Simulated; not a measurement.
# Ti2Sn: the cost of one run

Computed with an electronic-structure code (DFT PBE, scalar-relativistic, plane waves, PAW, unless a step's input says otherwise).

**1. The structure to begin with**

Symmetry: Fm-3m, No. 225, cubic system. The conventional cell has a = 5.960 Å, b = 5.960 Å, c = 5.960 Å, α = 90.00°, β = 90.00°, γ = 90.00°. Ti (site symmetry -43m) has 4 Sn at 2.58 Å as nearest neighbours. Sn (site symmetry m-3m) is surrounded by 8 Ti at 2.58 Å.

Structure file:

```xyz
3
Lattice="0.0000 2.9799 2.9799 2.9799 0.0000 2.9799 2.9799 2.9799 0.0000" Properties=species:S:1:pos:R:3 pbc="T T T"
Ti    1.4900    1.4900    1.4900
Ti    4.4699    4.4699    4.4699
Sn    0.0000    0.0000    0.0000
```

This is candidate A: fluorite type (Fm-3m, No. 225).

(A quick probe on a coarse mesh, which set the mesh and smearing, is not shown.)

**3. A loose first relaxation (candidate A)**

File input.yaml:

```yaml
crystal:
  lattice:
    - [0.0, 2.979946506, 2.979946506]
    - [2.979946506, 0.0, 2.979946506]
    - [2.979946506, 2.979946506, 0.0]
  atoms:
    - { symbol: Ti, position: [0.25, 0.25, 0.25] }
    - { symbol: Ti, position: [0.75, 0.75, 0.75] }
    - { symbol: Sn, position: [0.0, 0.0, 0.0] }
basis:
  ecutwfc: 420
kpoints:
  mp_grid: { grid: [6, 6, 6] }
hamiltonian:
  xc: pbe
scf:
  occupations: { method: gaussian, width: 0.1 }
  lower_state_search: "off"
output:
  forces: true
  stress: true
  eigenvalues: true
relax:
  adjacent_minimum: "off"
  f_tol: 0.04
  max_steps: 70
  cell: { stress_tol: 0.4 }
```

The run is started by

```console
> dft run input.yaml --threads 1 --pin off --max-ram 2560MiB --backend cpu --events-out ev --progress --plain --runs-dir out
```

Q: Estimate wall time and peak memory on 1 thread of Arm Neoverse V1, shared host.

About 12 s, with a peak of 0.34 GiB.
